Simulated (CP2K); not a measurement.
**CH4O2STe (SMILES OC(O)(S)[TeH]) at PM6**

What is the energy change on altering one bond length of CH4O2STe at PM6? 

The results are computed with CP2K 2026.2.

4 further runs of the same task are left out: 2 that didn't finish, 2 set aside as unsound or not needed.

### Step 1. The molecule

The species is CH4O2STe (9 atoms), meant as a singlet with charge 0. SMILES: `OC(O)(S)[TeH]`. The shape comes from GFN2-xTB, which is rough for such elements, and wasn't checked as a minimum. This is one conformer, not always the lowest.

Bond lengths: O1–C2 1.382 Å, C2–O3 1.359 Å, C2–S4 1.869 Å, C2–Te5 2.194 Å, O1–H6 0.964 Å, O3–H7 0.969 Å, S4–H8 1.333 Å, Te5–H9 1.639 Å. Angles: O1–C2–O3 109.0°, O1–C2–S4 110.0°, O1–C2–Te5 113.6°, O3–C2–S4 109.3°, O3–C2–Te5 105.4°, S4–C2–Te5 109.3°, C2–O1–H6 111.4°, C2–O3–H7 110.2°, C2–S4–H8 95.4°, C2–Te5–H9 89.3°.

### Step 2. A single-point energy at PM6

calc.inp reads:

```
&FORCE_EVAL
  METHOD QUICKSTEP
  &DFT
    CHARGE 0
    MULTIPLICITY 1
    &QS
      METHOD PM6
      EPS_DEFAULT 1.0E-10
      &SE
        &COULOMB
          CUTOFF [angstrom] 50
          RC_RANGE [angstrom] 0
        &END COULOMB
        &EXCHANGE
          CUTOFF [angstrom] 50
          RC_RANGE [angstrom] 0
        &END EXCHANGE
      &END SE
    &END QS
    &POISSON
      PERIODIC NONE
      POISSON_SOLVER ANALYTIC
    &END POISSON
    &SCF
      SCF_GUESS ATOMIC
      EPS_SCF 1.0E-06
      MAX_SCF 80
      ADDED_MOS 4
      &DIAGONALIZATION
        ALGORITHM STANDARD
      &END DIAGONALIZATION
      &MIXING
        METHOD DIRECT_P_MIXING
        ALPHA 0.4
      &END MIXING
    &END SCF
    &PRINT
      &MOMENTS
        PERIODIC F
        REFERENCE COM
        MAX_MOMENT 1
      &END MOMENTS
      &MO ON
        ENERGIES T
        OCCUPATION_NUMBERS T
        NDIGITS 6
        &EACH
          QS_SCF 0
        &END EACH
        ADD_LAST NUMERIC
      &END MO
      &HIRSHFELD OFF
      &END HIRSHFELD
    &END PRINT
  &END DFT
  &SUBSYS
    &CELL
      ABC [angstrom] 15.1 16.3 15.1
      PERIODIC NONE
    &END CELL
    &COORD
      O     -0.361240     0.377650    -1.167370
      C      0.247470    -0.045080    -0.000920
      O      1.505170     0.466440     0.053540
      S      0.338360    -1.911310     0.032320
      Te    -0.751280     0.665820     1.818280
      H     -1.202730    -0.071540    -1.307110
      H      1.920390     0.428180    -0.820760
      H     -0.973070    -2.099240     0.178170
      H     -0.723080     2.189070     1.213860
    &END COORD
    &TOPOLOGY
      &CENTER_COORDINATES
      &END CENTER_COORDINATES
    &END TOPOLOGY
  &END SUBSYS
&END FORCE_EVAL

&GLOBAL
  PROJECT calc
  RUN_TYPE ENERGY
  PRINT_LEVEL MEDIUM
&END GLOBAL
```

Started as:

```bash
$ OMP_NUM_THREADS=1 cp2k.psmp -i calc.inp -o calc.out
```

Log:

```text
CP2K| version string:                                       CP2K version 2026.2
[...]
 GLOBAL| Method name                                                        CP2K
[...]
 GLOBAL| Run type                                                         ENERGY
[...]
                             - Atoms:                                          9
[...]
                             - Spherical basis functions:                     29
[...]
 Number of electrons:                                                         32
[...]
     1 P_Mix/Diag. 0.40E+00    0.0     0.90938055       -38.6684387731 -3.87E+01
[...]
    27 DIIS/Diag.  0.10E-06    0.0     0.00000056       -45.4481064624  6.39E-14
  *** SCF run converged in    27 steps ***
  Core-core repulsion energy [eV]:                           2324.93045385303640
  Core Hamiltonian energy [eV]:                             -1977.90977089970784
  Two-electron integral energy [eV]:                        -3167.45310691017403
  Electronic energy [eV]:                                   -3561.63632435479440
  Total energy [eV]:                                        -1236.70587050175845
  Atomic reference energy [eV]:                              1233.34765219729456
  Heat of formation [kcal/mol]:                               -77.44235997578880
[...]
 SE_DIPOLE| Moment [Debye]          2.35867403      -1.80372954       0.69426845
 SE_DIPOLE| Derivative [a.u.]       0.00000000       0.00000000       0.00000000
 ENERGY| Total FORCE_EVAL ( QS ) energy [hartree]            -45.448106462391003
[...]
```

Wall time 0.44 s (1 thread of Arm Neoverse N1, shared host); peak memory 0.14 GiB.

### Step 3. The distorted shape, same level

run.inp reads:

```
&FORCE_EVAL
  METHOD Quickstep
  &DFT
    CHARGE 0
    MULTIPLICITY 1
    # Quickstep
    &QS
      METHOD PM6
      EPS_DEFAULT 1.0E-10
      &SE
        &COULOMB
          CUTOFF [angstrom] 50
          RC_RANGE [angstrom] 0
        &END COULOMB
        &EXCHANGE
          CUTOFF [angstrom] 50
          RC_RANGE [angstrom] 0
        &END EXCHANGE
      &END SE
    &END QS
    # cluster boundary conditions
    &POISSON
      PERIODIC NONE
      POISSON_SOLVER ANALYTIC
    &END POISSON
    # SCF settings
    &SCF
      SCF_GUESS ATOMIC
      EPS_SCF 1.0E-06
      MAX_SCF 80
      ADDED_MOS 4
      &DIAGONALIZATION
        ALGORITHM STANDARD
      &END DIAGONALIZATION
      &MIXING
        METHOD DIRECT_P_MIXING
        ALPHA 0.4
      &END MIXING
    &END SCF
    # extra output
    &PRINT
      &MOMENTS
        PERIODIC F
        REFERENCE COM
        MAX_MOMENT 1
      &END MOMENTS
      &MO ON
        ENERGIES T
        OCCUPATION_NUMBERS T
        NDIGITS 6
        &EACH
          QS_SCF 0
        &END EACH
        ADD_LAST NUMERIC
      &END MO
      &HIRSHFELD OFF
      &END HIRSHFELD
    &END PRINT
  &END DFT
  # structure
  &SUBSYS
    &CELL
      ABC [angstrom] 15.3 16.3 15.2
      PERIODIC NONE
    &END CELL
    &COORD
      O     -0.192914     0.467503    -1.139417
      C      0.415796     0.044773     0.027033
      O      1.673496     0.556293     0.081493
      S      0.506686    -1.821457     0.060273
      Te    -0.582954     0.755673     1.846233
      H     -1.202730    -0.071540    -1.307110
      H      2.088716     0.518033    -0.792807
      H     -0.804744    -2.009387     0.206123
      H     -0.554754     2.278923     1.241813
    &END COORD
    &TOPOLOGY
      &CENTER_COORDINATES
      &END CENTER_COORDINATES
    &END TOPOLOGY
  &END SUBSYS
&END FORCE_EVAL

&GLOBAL
  PROJECT run
  RUN_TYPE ENERGY
  PRINT_LEVEL MEDIUM
&END GLOBAL
```

Started as:

```bash
$ OMP_NUM_THREADS=1 cp2k.psmp -i run.inp -o run.out
```

Log:

```text
CP2K| version string:                                       CP2K version 2026.2
[...]
 GLOBAL| Method name                                                        CP2K
[...]
 GLOBAL| Run type                                                         ENERGY
[...]
                             - Atoms:                                          9
[...]
                             - Spherical basis functions:                     29
[...]
 Number of electrons:                                                         32
[...]
     1 P_Mix/Diag. 0.40E+00    0.0     0.90901117       -38.7889372458 -3.88E+01
[...]
    27 DIIS/Diag.  0.10E-06    0.0     0.00000058       -45.4379063264  1.49E-13
  *** SCF run converged in    27 steps ***
  Core-core repulsion energy [eV]:                           2313.02555153240246
  Core Hamiltonian energy [eV]:                             -1976.93423552215427
  Two-electron integral energy [eV]:                        -3145.03925339317266
  Electronic energy [eV]:                                   -3549.45386221874060
  Total energy [eV]:                                        -1236.42831068633791
  Atomic reference energy [eV]:                              1233.34765219729456
  Heat of formation [kcal/mol]:                               -71.04167806894895
[...]
 SE_DIPOLE| Moment [Debye]          2.76506355      -1.70818063       0.98014658
 SE_DIPOLE| Derivative [a.u.]       0.00000000       0.00000000       0.00000000
 ENERGY| Total FORCE_EVAL ( QS ) energy [hartree]            -45.437906326415430
[...]
```

Run time: 0.42 s. Hardware: 1 thread of Arm Neoverse N1, shared host; peak memory 0.14 GiB.

### Step 4. What came out

Level: PM6.

| quantity | value |
| --- | --- |
| first shape: total energy | -45.44811 Eh |
| first shape: dipole moment | 3.05 D |
| first shape: HOMO energy | -9.04 eV |
| first shape: LUMO energy | -1.01 eV |
| first shape: HOMO–LUMO gap | 8.04 eV |
| first shape: heat of formation | -77.4 kcal/mol |
| distorted shape: total energy | -45.43791 Eh |
| distorted shape: dipole moment | 3.39 D |
| distorted shape: HOMO energy | -9.00 eV |
| distorted shape: LUMO energy | -0.93 eV |
| distorted shape: HOMO–LUMO gap | 8.07 eV |
| distorted shape: heat of formation | -71.0 kcal/mol |
| energy change with the O1–H6 bond stretched from 0.964 to 1.157 Å | 0.278 eV |

What this shows: With the O1–H6 bond stretched from 0.964 to 1.157 Å the energy rises by 0.28 eV (6.4 kcal/mol). The first shape isn't relaxed at this level, so the change isn't measured from a minimum.
